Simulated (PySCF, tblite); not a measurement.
# C5H10GeOSi: geometry, infrared bands and NMR shifts

Aim: predict the infrared bands and NMR shifts of C5H10GeOSi (`C=[C]1O[SiH2]C=C[CH2][GeH2]1`).

Programs: tblite 0.8.0 and PySCF 2.14.0, with density-fitted response routines of our own. Each step states its level of theory. These are calculated values for one molecule in the gas phase, unless marked as measured. Atoms are numbered from 0 throughout.

### 1 The starting structure

18 atoms, charge 0, multiplicity 1; geometry from: force field or distance geometry start.

Bonds of the start (Å): C0–C1 1.34, C1–O2 1.38, O2–Si3 1.72, Si3–C4 1.82, C4–C5 1.32, C5–C6 1.49, C6–Ge7 1.95, Ge7–C1 1.92, C0–H8 1.08, C0–H9 1.08, Si3–H10 1.47, Si3–H11 1.47, C4–H12 1.09, C5–H13 1.08, C6–H14 1.11, C6–H15 1.11, Ge7–H16 1.54, Ge7–H17 1.54.

### 2 Relaxing the molecule with GFN2-xTB

Job settings and geometry (Å):

```
{"job": {"kind": "relax", "xc": "GFN2-xTB", "basis": "xTB"}, "charge": 0, "multiplicity": 1}
C      2.706600     1.076800    -0.049400
C      1.427700     0.683500     0.046600
O      0.522700     1.541600     0.645800
Si    -1.153000     1.713400     0.282900
C     -2.051500     0.169600    -0.049200
C     -1.700400    -1.095600     0.068100
C     -0.433800    -1.728700     0.540500
Ge     0.998200    -1.067500    -0.613300
H      3.459900     0.438700    -0.496700
H      3.022200     2.043000     0.308000
H     -1.793000     2.398700     1.419400
H     -1.321000     2.608900    -0.867400
H     -3.065400     0.291000    -0.428000
H     -2.450900    -1.819100    -0.223200
H     -0.233200    -1.516400     1.612100
H     -0.499600    -2.824500     0.397400
H      0.355200    -0.878900    -1.994800
H      2.200500    -2.028200    -0.610600
```

Run with:

```console
> OMP_NUM_THREADS=1 python probes_run.py task.json out
```

The driver reads the jobs from task.json and runs them one after another.

What it wrote:

```text
step      E/eV     max force
  0    -638.99405    2.515
  1    -639.15634    0.875
  2    -639.21734    0.584
  3    -639.25108    0.691
  4    -639.32689    0.631
  5    -639.36644    0.579
  6    -639.39005    0.343
  7    -639.41071    0.385
  8    -639.42978    0.351
  9    -639.44377    0.290
 10    -639.45323    0.275
 11    -639.46013    0.281
 12    -639.46660    0.263
 13    -639.47310    0.170
 14    -639.47828    0.144
 15    -639.48199    0.151
 16    -639.48464    0.144
 17    -639.48678    0.120
 18    -639.48875    0.103
 19    -639.49044    0.111
 20    -639.49172    0.080
 21    -639.49275    0.071
 22    -639.49376    0.076
 23    -639.49473    0.095
 24    -639.49548    0.068
 25    -639.49601    0.053
 26    -639.49651    0.056
 27    -639.49713    0.093
 28    -639.49786    0.105
 29    -639.49851    0.068
 30    -639.49893    0.039
 31    -639.49920    0.036
 32    -639.49943    0.056
 33    -639.49965    0.049
 34    -639.49982    0.030
 35    -639.49994    0.022
 36    -639.50004    0.032
 37    -639.50017    0.040
 38    -639.50031    0.032
 39    -639.50042    0.028
 40    -639.50048    0.017
 41    -639.50054    0.017
 42    -639.50060    0.020
 43    -639.50068    0.023
 44    -639.50074    0.019
 45    -639.50080    0.018
 46    -639.50084    0.018
 47    -639.50087    0.022
 48    -639.50091    0.019
 49    -639.50095    0.017
 50    -639.50098    0.015
 51    -639.50101    0.012
 52    -639.50104    0.014
 53    -639.50106    0.013
 54    -639.50109    0.014
 55    -639.50111    0.015
 56    -639.50113    0.015
 57    -639.50116    0.012
 58    -639.50118    0.014
 59    -639.50121    0.011
 60    -639.50123    0.011
 61    -639.50125    0.011
 62    -639.50127    0.013
 63    -639.50130    0.013
 64    -639.50133    0.015
 65    -639.50137    0.016
 66    -639.50140    0.015
 67    -639.50144    0.015
 68    -639.50149    0.022
 69    -639.50155    0.034
 70    -639.50162    0.033
 71    -639.50167    0.018
 72    -639.50171    0.015
 73    -639.50175    0.019
 74    -639.50180    0.032
 75    -639.50187    0.036
 76    -639.50194    0.025
 77    -639.50200    0.018
 78    -639.50208    0.025
 79    -639.50217    0.039
 80    -639.50225    0.036
 81    -639.50230    0.017
 82    -639.50232    0.014
 83    -639.50234    0.017
 84    -639.50238    0.023
 85    -639.50242    0.021
 86    -639.50246    0.016
 87    -639.50250    0.016
 88    -639.50255    0.023
 89    -639.50262    0.034
 90    -639.50272    0.035
 91    -639.50283    0.023
 92    -639.50293    0.023
 93    -639.50304    0.034
 94    -639.50319    0.051
 95    -639.50342    0.054
 96    -639.50366    0.042
 97    -639.50384    0.033
 98    -639.50396    0.038
 99    -639.50409    0.066
100    -639.50430    0.051
101    -639.50485    0.044
102    -639.50519    0.060
103    -639.50564    0.056
104    -639.50627    0.082
105    -639.50656    0.039
106    -639.50678    0.028
107    -639.50700    0.045
108    -639.50718    0.036
109    -639.50767    0.038
110    -639.50798    0.039
111    -639.50829    0.052
112    -639.50844    0.031
113    -639.50853    0.031
114    -639.50863    0.021
115    -639.50874    0.020
116    -639.50894    0.020
117    -639.50898    0.018
118    -639.50901    0.013
119    -639.50904    0.013
120    -639.50906    0.012
121    -639.50910    0.014
122    -639.50913    0.010
123    -639.50914    0.010
```

Relaxation path: (not every step is listed)

```tsv
step	energy from step 0 (eV)	largest force (eV/Å)
0	0.0000	2.5151
1	-0.1623	0.8753
2	-0.2233	0.5837
3	-0.2570	0.6911
4	-0.3328	0.6314
5	-0.3724	0.5789
6	-0.3960	0.3434
7	-0.4167	0.3850
8	-0.4357	0.3509
19	-0.4964	0.1111
30	-0.5049	0.0389
41	-0.5065	0.0171
52	-0.5070	0.0144
63	-0.5072	0.0130
74	-0.5077	0.0318
85	-0.5084	0.0210
96	-0.5096	0.0420
107	-0.5129	0.0449
118	-0.5150	0.0133
119	-0.5150	0.0133
120	-0.5150	0.0122
121	-0.5150	0.0140
122	-0.5151	0.0100
123	-0.5151	0.0097
```

Close pairs (by a distance rule), those that changed most:

```tsv
bond	before (Å)	after (Å)	change (Å)
O2–Si3	1.723	1.624	-0.099
Si3–C4	1.817	1.886	+0.070
C1–Ge7	1.920	1.967	+0.047
C6–Ge7	1.954	1.989	+0.034
C1–O2	1.384	1.351	-0.033
Ge7–H17	1.539	1.510	-0.029
Ge7–H16	1.535	1.510	-0.025
C6–H14	1.111	1.096	-0.015
```

The end geometry stands in the next job.

### 3 Harmonic vibrations with GFN2-xTB

Job settings and geometry (Å):

```
{"job": {"kind": "ir", "xc": "GFN2-xTB", "basis": "xTB"}, "charge": 0, "multiplicity": 1}
C      2.734674     1.103127     0.268245
C      1.464855     0.778583     0.051094
O      0.472541     1.590445     0.476820
Si    -1.083167     1.651774     0.015768
C     -2.154488     0.104931     0.150055
C     -1.834592    -1.179815     0.266363
C     -0.461023    -1.762616     0.359559
Ge     0.923122    -0.914871    -0.789295
H      3.523162     0.446366    -0.053506
H      3.013669     2.021692     0.758627
H     -1.522042     2.647280     0.988153
H     -1.147586     2.099561    -1.384802
H     -3.214412     0.334454     0.131959
H     -2.630942    -1.916340     0.331624
H     -0.107413    -1.683644     1.393476
H     -0.507076    -2.830141     0.131623
H      0.381730    -0.686863    -2.180492
H      2.140229    -1.797607    -0.926928
```

What it wrote:

```text
mode    cm-1     km/mol
  1      29.5      0.71
  2      89.5      0.56
  3     119.5      1.28
  4     146.5      2.84
  5     213.2      1.95
  6     262.8      1.81
  7     294.6      1.10
  8     339.2      7.26
  9     389.2     28.17
 10     441.8     39.62
 11     500.4     24.73
 12     506.5     42.71
 13     522.4     17.91
 14     589.5     55.08
 15     630.7     98.94
 16     642.1     58.02
 17     655.4     11.20
 18     678.4     73.49
 19     712.8     30.58
 20     721.6     17.00
 21     751.8    328.42
 22     760.7     42.40
 23     783.3     37.74
 24     823.6    227.94
 25     824.6    246.66
 26     853.2     61.54
 27     943.1      0.71
 28    1008.8      6.05
 29    1040.7    152.01
 30    1111.7     15.56
 31    1198.3    172.43
 32    1199.9    107.32
 33    1256.4      4.87
 34    1353.8      5.11
 35    1371.7      8.09
 36    1439.2      2.59
 37    1647.7     35.24
 38    1672.4     79.57
 39    1898.7    284.22
 40    1972.4    518.02
 41    2174.4    317.39
 42    2299.1    304.52
 43    2904.2     25.60
 44    2951.8     23.86
 45    2990.4     67.25
 46    3025.3     75.83
 47    3087.9     13.90
 48    3129.2     26.12
```

The strongest bands and the atoms that carry them (share of the mass-weighted mode):

```tsv
cm⁻¹	km/mol	atoms
752	328.4	H11 51 %, H10 38 %
824	227.9	H17 25 %, H16 24 %, Si3 16 %, H10 10 %
825	246.7	H16 24 %, H17 24 %, Si3 14 %
1198	172.4	C1 40 %, O2 31 %
1899	284.2	H16 53 %, H17 46 %
1972	518.0	H17 53 %, H16 45 %
2174	317.4	H11 97 %
2299	304.5	H10 97 %
```

### 4 NMR shieldings: PBE0/pcSseg-1

Settings changed since step 3:

```diff
@@ -1,2 +1,2 @@
-{"job": {"kind": "ir", "xc": "GFN2-xTB", "basis": "xTB"}, "charge": 0, "multiplicity": 1}
+{"job": {"kind": "nmr", "xc": "PBE0", "basis": "pcSseg-1"}, "charge": 0, "multiplicity": 1}
 C      2.734674     1.103127     0.268245
```

Level: GIAO PBE0/pcSseg-1 NMR shielding, non-relativistic, gas phase.

What it wrote:

```text
coarse grid: 69632 points
cycle   1  E = -2637.1437291540  dE =  4.016e-01  |g| = 1.090e+00  |ddm| = 4.087e+00
cycle   2  E = -2637.0121699688  dE =  1.316e-01  |g| = 1.343e+00  |ddm| = 1.601e+00
cycle   3  E = -2637.2731034750  dE = -2.609e-01  |g| = 2.214e-01  |ddm| = 1.159e+00
cycle   4  E = -2637.2807753099  dE = -7.672e-03  |g| = 8.177e-02  |ddm| = 2.042e-01
cycle   5  E = -2637.2818917121  dE = -1.116e-03  |g| = 2.256e-02  |ddm| = 7.599e-02
cycle   6  E = -2637.2820169732  dE = -1.253e-04  |g| = 6.739e-03  |ddm| = 2.326e-02
cycle   7  E = -2637.2820268827  dE = -9.909e-06  |g| = 8.764e-04  |ddm| = 6.210e-03
final grid: 145936 points
cycle   8  E = -2637.2820502002  dE = -3.799e-08  |g| = 9.573e-04  |ddm| = 2.743e-03
cycle   9  E = -2637.2820500065  dE =  1.937e-07  |g| = 1.362e-03  |ddm| = 2.172e-03
cycle  10  E = -2637.2820504146  dE = -4.081e-07  |g| = 2.036e-04  |ddm| = 1.217e-03
cycle  11  E = -2637.2820504246  dE = -1.006e-08  |g| = 5.548e-05  |ddm| = 2.164e-04
cycle  12  E = -2637.2820504252  dE = -5.516e-10  |g| = 6.008e-06  |ddm| = 4.468e-05
converged SCF energy = -2637.2820504252

GIAO shielding tensors (ppm)
atom      isotropic    diamagn.    paramagn.     s11        s22        s33       span
  0 C       72.832     254.312    -181.480    -39.713    109.538    148.671    188.385
  1 C       19.921     257.280    -237.359    -85.353     44.495    100.619    185.972
  2 O      200.114     397.242    -197.128     89.604    222.200    288.539    198.935
  3 Si     376.852     880.474    -503.621    321.330    367.733    441.494    120.164
  4 C       52.497     263.627    -211.130    -52.567     63.893    146.166    198.733
  5 C       29.744     253.056    -223.312    -91.644     23.572    157.304    248.948
  6 C      164.240     253.172     -88.932    148.258    158.036    186.425     38.167
  7 Ge    1475.227    2757.057   -1281.829   1357.393   1484.786   1583.502    226.109
  8 H       26.800      30.926      -4.127     23.636     24.646     32.116      8.480
  9 H       26.174      29.791      -3.617     22.178     24.768     31.575      9.397
 10 H       26.577      29.176      -2.599     22.280     25.240     32.211      9.931
 11 H       26.242      29.188      -2.946     23.239     24.231     31.255      8.016
 12 H       26.053      29.084      -3.031     24.623     25.598     27.937      3.314
 13 H       24.514      29.139      -4.625     21.887     24.530     27.126      5.238
 14 H       29.248      31.658      -2.410     25.757     26.909     35.078      9.321
 15 H       29.680      30.714      -1.034     23.924     28.350     36.767     12.842
 16 H       27.116      30.256      -3.140     21.730     22.121     37.498     15.768
 17 H       27.330      30.500      -3.170     20.280     22.703     39.006     18.725
```

Run time: 82 s. Hardware: 1 thread of Arm Neoverse N1, shared host; peak memory 1.1 GiB.

Shifts follow as δ = σ(reference) − σ, with reference shieldings (ppm) from runs at the same level and on the same kind of geometry: 1H TMS 31.72, 13C TMS 186.9, 29Si TMS 349.2, 17O H2O 336.1, 73Ge GeMe4 1331. The references are single molecules in the gas phase, so shifts against H2O, NH3, PH3, H3PO4 or CFCl3 are not on the usual liquid scales and can be off by tens of ppm. Atoms listed in one row are averaged.

```tsv
atoms	environment	σ (ppm)	δ (ppm)
C1	alkene carbon bearing oxygen	19.9	167.0
C5	alkene CH	29.7	157.2
C4	alkene CH	52.5	134.4
C0	β carbon of an enol-ether or enamine type C=C	72.8	114.1
C6	allylic sp3 CH2 bonded to Ge	164.2	22.7
H13	hydrogen on an alkene CH	24.51	7.20
H12	hydrogen on an alkene CH	26.05	5.66
H9	hydrogen on a β carbon of an enol-ether or enamine type C=C	26.17	5.54
H10, H11	hydrogen on a silicon bonded to C, O, in a 7-membered ring	26.41	5.31
H8	hydrogen on a β carbon of an enol-ether or enamine type C=C	26.80	4.92
H16, H17	hydrogen on a germanium bonded to 2 C, in a 7-membered ring	27.22	4.49
H14, H15	hydrogen on an allylic sp3 CH2 bonded to Ge	29.46	2.25
O2	oxygen bonded to C, Si, in a 7-membered ring	200.1	136.0
Si3	silicon bonded to C, O, 2 H, in a 7-membered ring	376.9	-27.7
Ge7	germanium bonded to 2 C, 2 H, in a 7-membered ring	1475	-144
```

The run also stored atomic charges by several schemes (e):

```tsv
atoms	Mulliken	IAO	Hirshfeld	ESP fit
C0	-0.17	-0.37	-0.14	-0.62
C1	-0.12	-0.02	-0.01	0.19
O2	-0.58	-0.58	-0.19	-0.33
Si3	0.88	0.98	0.39	0.68
C4	-0.46	-0.49	-0.16	-0.46
C5	-0.12	-0.10	-0.03	-0.03
C6	-0.46	-0.51	-0.15	-0.24
Ge7	0.41	0.59	0.33	0.28
```

Mayer bond orders: C0–C1 1.91, C1–O2 0.92, O2–Si3 0.94, Si3–C4 0.87, C4–C5 1.94, C5–C6 1.04, C6–Ge7 0.93, Ge7–C1 0.83.

Ring of atoms C1, O2, Si3, C4, C5, C6, Ge7: NICS(0) -0.7, NICS(1) -1.0, NICS(1)zz 3.9 ppm (means of both faces).

### 5 What came out

```
                                                              quantity                                         value
                             strongest single infrared mode (GFN2-xTB)                         1972 cm⁻¹, 518 km/mol
                                          zero-point energy (GFN2-xTB)                                 78.6 kcal/mol
                                13C shifts against TMS (PBE0/pcSseg-1)          167.0, 157.2, 134.4, 114.1, 22.7 ppm
1H shifts against TMS (PBE0/pcSseg-1, means over atoms taken as alike)  7.20, 5.66, 5.54, 5.31, 4.92, 4.49, 2.25 ppm
                                17O shifts against H2O (PBE0/pcSseg-1)                                     136.0 ppm
                               29Si shifts against TMS (PBE0/pcSseg-1)                                     -27.7 ppm
                             73Ge shifts against GeMe4 (PBE0/pcSseg-1)                                      -144 ppm
```

What this shows: The optimisation took 123 steps and gained 0.515 eV; among the close pairs (by a distance rule), O2–Si3 changed most, from 1.723 to 1.624 Å. No mode is imaginary among the 48: a minimum at this level. The strongest single mode, at 1972 cm⁻¹, moves mainly H17 and H16. Unscaled tight-binding wavenumbers are off by several per cent, some by more. Its intensities can rank the bands wrongly. At PBE0/pcSseg-1: The widest tensor belongs to C5: span 249 ppm, with a paramagnetic part of -223 ppm. Spin-orbit coupling is left out, which matters for shieldings and couplings at and beside the heavy atoms.
